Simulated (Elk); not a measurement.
Something may be wrong with this Elk 11.2.3 (patched build) calculation of BaCa.

File elk.in:

```
tasks
  0
  21

xctype
  3

rgkmax
  3.5

gmaxvr
  20.0

lmaxapw
  10

lmaxo
  8

nrmtscf
  1.5

nxlo
  2

lorbcnd
  .true.

nempty
  8

epspot
  1e-06

epsengy
  1e-05

maxscl
  60

stype
  3

swidth
  0.001837466

tforce
  .true.

plot1d
  10 80
  0.0 0.0 0.0
  0.5 0.0 0.5
  0.5 0.25 0.75
  0.375 0.375 0.75
  0.0 0.0 0.0
  0.5 0.5 0.5
  0.625 0.25 0.625
  0.5 0.25 0.75
  0.5 0.5 0.5
  0.375 0.375 0.75

sppath
  './'

avec
  0.00000000000 7.22379936482 7.22379936482
  7.22379936482 0.00000000000 7.22379936482
  7.22379936482 7.22379936482 0.00000000000

atoms
  2
  'Ba.in'
  1
  0.5000000000 0.5000000000 0.5000000000   0.000 0.000 0.000
  'Ca.in'
  1
  0.0000000000 0.0000000000 0.0000000000   0.000 0.000 0.000

ngridk
  5 5 5
```

Ba.in

```
 'Ba'                                       : spsymb
 'barium'                                   : spname
  -56.0000                                  : spzn
   250331.8071                              : spmass
  0.267261E-06    2.8000    58.1865    700    : rminsp, rmt, rmaxsp, nrmt
  18                                        : nstsp
   1   0   1   2.00000  T                   : nsp, lsp, ksp, occsp, spcore
   2   0   1   2.00000  T
   2   1   1   2.00000  T
   2   1   2   4.00000  T
   3   0   1   2.00000  T
   3   1   1   2.00000  T
   3   1   2   4.00000  T
   3   2   2   4.00000  T
   3   2   3   6.00000  T
   4   0   1   2.00000  T
   4   1   1   2.00000  T
   4   1   2   4.00000  T
   4   2   2   4.00000  F
   4   2   3   6.00000  F
   5   0   1   2.00000  F
   5   1   1   2.00000  F
   5   1   2   4.00000  F
   6   0   1   2.00000  F
   1                                        : apword
    0.1500   0  F                           : apwe0, apwdm, apwve
   0                                        : nlx
  7    : nlorb
   0   2                                    : lorbl, lorbord
    0.1500   0  F                           : lorbe0, lorbdm, lorbve
    0.1500   1  F
   1   2                                    : lorbl, lorbord
    0.1500   0  F                           : lorbe0, lorbdm, lorbve
    0.1500   1  F
   2   2                                    : lorbl, lorbord
    0.1500   0  F                           : lorbe0, lorbdm, lorbve
    0.1500   1  F
   2   2                                    : lorbl, lorbord
    0.1500   0  F                           : lorbe0, lorbdm, lorbve
   -3.2515   0  T
   0   2                                    : lorbl, lorbord
    0.1500   0  F                           : lorbe0, lorbdm, lorbve
   -1.2408   0  T
   1   2                                    : lorbl, lorbord
    0.1500   0  F                           : lorbe0, lorbdm, lorbve
   -0.6670   0  T
   3   2
    0.5000   0  F
    0.5000   1  F
```

File Ca.in:

```
 'Ca'                                       : spsymb
 'calcium'                                  : spname
  -20.0000                                  : spzn
   73057.72475                              : spmass
  0.447214E-06    2.4000    50.3684    500    : rminsp, rmt, rmaxsp, nrmt
   8                                        : nstsp
   1   0   1   2.00000  T                   : nsp, lsp, ksp, occsp, spcore
   2   0   1   2.00000  T
   2   1   1   2.00000  T
   2   1   2   4.00000  T
   3   0   1   2.00000  F
   3   1   1   2.00000  F
   3   1   2   4.00000  F
   4   0   1   2.00000  F
   1                                        : apword
    0.1500   0  F                           : apwe0, apwdm, apwve
   0                                        : nlx
  5    : nlorb
   0   2                                    : lorbl, lorbord
    0.1500   0  F                           : lorbe0, lorbdm, lorbve
    0.1500   1  F
   1   2                                    : lorbl, lorbord
    0.1500   0  F                           : lorbe0, lorbdm, lorbve
    0.1500   1  F
   0   2                                    : lorbl, lorbord
    0.1500   0  F                           : lorbe0, lorbdm, lorbve
   -1.7208   0  T
   1   2                                    : lorbl, lorbord
    0.1500   0  F                           : lorbe0, lorbdm, lorbve
   -1.0235   0  T
   2   2
    0.3000   0  F
    0.3000   1  F
```


Command:

```bash
$ OMP_NUM_THREADS=2 elk
```

INFO.OUT:

```text
┌─────────────────────────┐
│ Elk code version 11.2.3 │
└─────────────────────────┘

All units are atomic (Hartree, Bohr, etc.)

┌─────────────────────────────────────────────────┐
│ Ground-state run starting from atomic densities │
└─────────────────────────────────────────────────┘

Lattice vectors :
   0.000000000       7.223799365       7.223799365
   7.223799365       0.000000000       7.223799365
   7.223799365       7.223799365       0.000000000

Reciprocal lattice vectors :
 -0.4348947825      0.4348947825      0.4348947825
  0.4348947825     -0.4348947825      0.4348947825
  0.4348947825      0.4348947825     -0.4348947825

Unit cell volume      :    753.9230503
Brillouin zone volume :   0.3290126404

Muffin-tin inner radius fraction :   0.1000000000E-01

Nuclei treated as point charges

Species : 1 (Ba)
 parameters loaded from : Ba.in
[... 245 lines left out ...]
 nuclear-nuclear             :     -645.54235984750
 electron-nuclear            :     -20138.565678515
 Madelung                    :     -10709.907917072
 xc potential                :     -300.32091585343
 exchange                    :     -219.49768539295
 correlation                 :     -6.9931725997189
 electron entropic           :    -0.83966352312214E-03
 total energy                :     -8811.1996751397
[... 9 lines left out ...]
Charges :
 core                        :    46.00000000
 valence                     :    30.00000000
 interstitial                :    4.747644114
 muffin-tins (core leakage)
  species : 1 (Ba)
   atom 1                    :    53.32091362     (  0.4611244925E-05)
  species : 2 (Ca)
   atom 1                    :    17.93144227     ( -0.7280311642E-06)
 total in muffin-tins        :    71.25235589
 total calculated charge     :    75.99999730
 total charge                :    76.00000000
 error                       :   0.2702613827E-05

┌──────────────────────────────┐
│ Self-consistent loop stopped │
└──────────────────────────────┘

Wrote STATE.OUT

Warning : forces can be off the total's slope at a low rgkmax or by a GGA

Forces :
 species :    1 (Ba)
  atom :    1
   Hellmann-Feynman          :    -0.00000000    0.00000000    0.00000000
   IBS                       :     0.00000000   -0.00000000   -0.00000000
   total force               :    -0.00000000    0.00000000   -0.00000000
   total magnitude           :     0.00000000
 species :    2 (Ca)
  atom :    1
   Hellmann-Feynman          :     0.00000000   -0.00000000    0.00000000
   IBS                       :    -0.00000000    0.00000000   -0.00000000
   total force               :     0.00000000   -0.00000000    0.00000000
   total magnitude           :     0.00000000
```

On the terminal:

```text
┌─────────────────────────────────┐
│ Elk code version 11.2.3 started │
└─────────────────────────────────┘

┌──────────────────┐
│ Current task : 0 │
└──────────────────┘

Info(findsymcrys): atomic basis shift (lattice) :
  0.5000000000      0.5000000000      0.5000000000
See GEOMETRY.OUT for new atomic positions

┌───────────────────┐
│ Current task : 21 │
└───────────────────┘

Info(bandstr):
[... 1 line left out ...]
 for all species and atoms

 Columns in the file are :
[... 2 lines left out ...]
 Fermi energy is at zero in plot

 Vertex location lines written to BANDLINES.OUT

┌──────────────────┐
│ Elk code stopped │
└──────────────────┘
```

**Question.** What happened, and what is wrong with the input?

**Answer.** The run converged. The input holds a flaw that was put in on purpose: basis cutoff rgkmax far too low (rgkmax = 3.5). The program doesn't stop on it, so the numbers can't be trusted though the run ends normally.

A sound run on the same cell differs in these lines of the main input:
```diff
@@ -9 +9 @@
-  3.5
+  10.0
@@ -39 +39 @@
-  60
+  120
```

Run times: of two timed runs behind this (inputs of 2 atoms), the shorter took 17 s of wall time and the longer 62 s, on 2 threads of Arm Neoverse V2. The hosts were shared with other jobs, which can slow a run.
